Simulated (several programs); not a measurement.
Many methods on one cell: BeSnP2 (ordering on zincblende)

BeSnP2, ordered on the zincblende lattice (P-4m2) with 4 atoms a cell, relaxed with r2SCAN in the unnamed code, was computed with several methods. Space group P-4m2 (No. 115), tetragonal; conventional cell a = 3.860 Å, c = 5.385 Å, 20.06 Å³ an atom. Be is surrounded by 4 P at 2.22 Å; P is surrounded by 2 Be at 2.22 Å and 2 Sn at 2.50 Å; Sn is surrounded by 4 P at 2.50 Å. (Calculated; spin-unpolarised; the phase may be known or hypothetical.)

```
CELL_PARAMETERS angstrom
3.86036 0.00000 0.00000
0.00000 3.86036 0.00000
0.00000 0.00000 5.38455
ATOMIC_POSITIONS crystal
Be 0.00000 0.00000 0.00000
P 0.00000 0.50000 0.20434
Sn 0.50000 0.50000 0.50000
P 0.50000 0.00000 0.79566
```

Gaps and times are for a single point on this cell; volume and bulk modulus come from each method's own relaxation or energy curve at fixed shape, which is too stiff where a cell has free coordinates or axes. Times are rough, from shared hosts (Arm Neoverse N1; Arm Neoverse V1), and each method has its own mesh and cell size. A double dagger marks a value from a curve with shape and coordinates held. PM6 (MOPAC), PM7 (MOPAC), GFN1-xTB (tblite), GFN2-xTB (tblite) treat a cluster of cells at its zone centre, which samples few k points: where these miss a band edge, the gap comes out too large for that reason alone. Gaps from k meshes are read at a limited set of points (mesh, symmetry points, PBE's band edges), so each method's own least gap may be somewhat smaller. xTB and the PM methods were fitted mostly to molecules, and can miss a solid's gap by electronvolts. Minimal bases can be far off for gaps. Times of the plane-wave ladder aren't listed, since it ran on unlike processors and cards. GLLB-SC's gap includes the derivative discontinuity. G0W0 is at finite bands, cutoff and mesh. d marks a direct gap, i an indirect one (no mark: not told apart), a dash a value that wasn't computed or didn't pass its checks.

| method | kind | gap (eV) | own volume (Å³/atom) | bulk modulus (GPa) | atoms computed | processor time |
| --- | --- | --- | --- | --- | --- | --- |
| PBEsol | semilocal | – | 19.70 | – | 4 | – |
| light PBE (260 eV and a coarse mesh) | light plane-wave | 0.53 i | – | – | 4 | 3.2 s |
| LDA | semilocal | 0.39 i | 19.26 | – | 4 | – |
| GFN1-xTB (tblite) | tight binding | 0.95 | 19.48‡ | 85‡ | cluster | – |
| PBE/SZV (CP2K) | small basis | 1.76 d | – | – | 4 | – |
| PM7 (MOPAC) | semi-empirical | 5.38 | 19.16‡ | 134‡ | cluster | – |
| PM6 (MOPAC) | semi-empirical | 6.25 | – | – | cluster | – |
| PBE/single zeta (GPAW) | small basis | 1.10 i | – | – | 4 | – |
| PBE | semilocal | 0.54 i | 20.31 | 77‡ | 4 | – |
| GFN2-xTB (tblite) | tight binding | 0.81 | 20.52‡ | 59‡ | cluster | – |
| PBE/DZVP (CP2K) | small basis | 0.60 i | – | – | 4 | – |
| GLLB-SC (GPAW) | model potential | 1.00 | – | – | 4 | – |
| PBE+SOC | semilocal | 0.50 i | – | – | 4 | – |
| r2SCAN | semilocal | 0.76 i | 20.06 | 84‡ | 4 | – |
| LC-ωPBE | hybrid | 5.53 i | – | – | 4 | – |
| HSE06 | hybrid | 1.20 i | 19.90 | – | 4 | – |
| r2SCAN0 | hybrid | 1.97 i | – | – | 4 | – |
| PBE0 | hybrid | 1.86 i | – | – | 4 | – |
| DDH-PBE0 | hybrid | 1.01 i | – | – | 4 | – |
| G0W0@LDA (140 eV screening cutoff) | many-body | 1.02 | – | – | 4 | – |
| G0W0@r2SCAN (140 eV screening cutoff) | many-body | 1.25 | – | – | 4 | – |
| HSE06+SOC | hybrid | 1.15 i | – | – | 4 | – |
| G0W0@HSE06 (140 eV screening cutoff) | many-body | 1.40 | – | – | 4 | – |
| G0W0@PBE (220 eV screening cutoff) | many-body | 1.13 | – | – | 4 | – |

Against HSE06 (1.20 eV) and with closed or daggered gaps left aside, the nearest gap at the points sampled is that of HSE06+SOC (-0.05 eV) and the farthest that of PM6 (MOPAC) (+5.05 eV). HSE06 is only a yardstick of convenience, and nearness to it can be luck.

Volumes against r2SCAN's: PBEsol -1.8 %, LDA -4.0 %, PBE +1.3 %, HSE06 -0.8 %.

Only the rows marked +SOC include spin-orbit coupling.
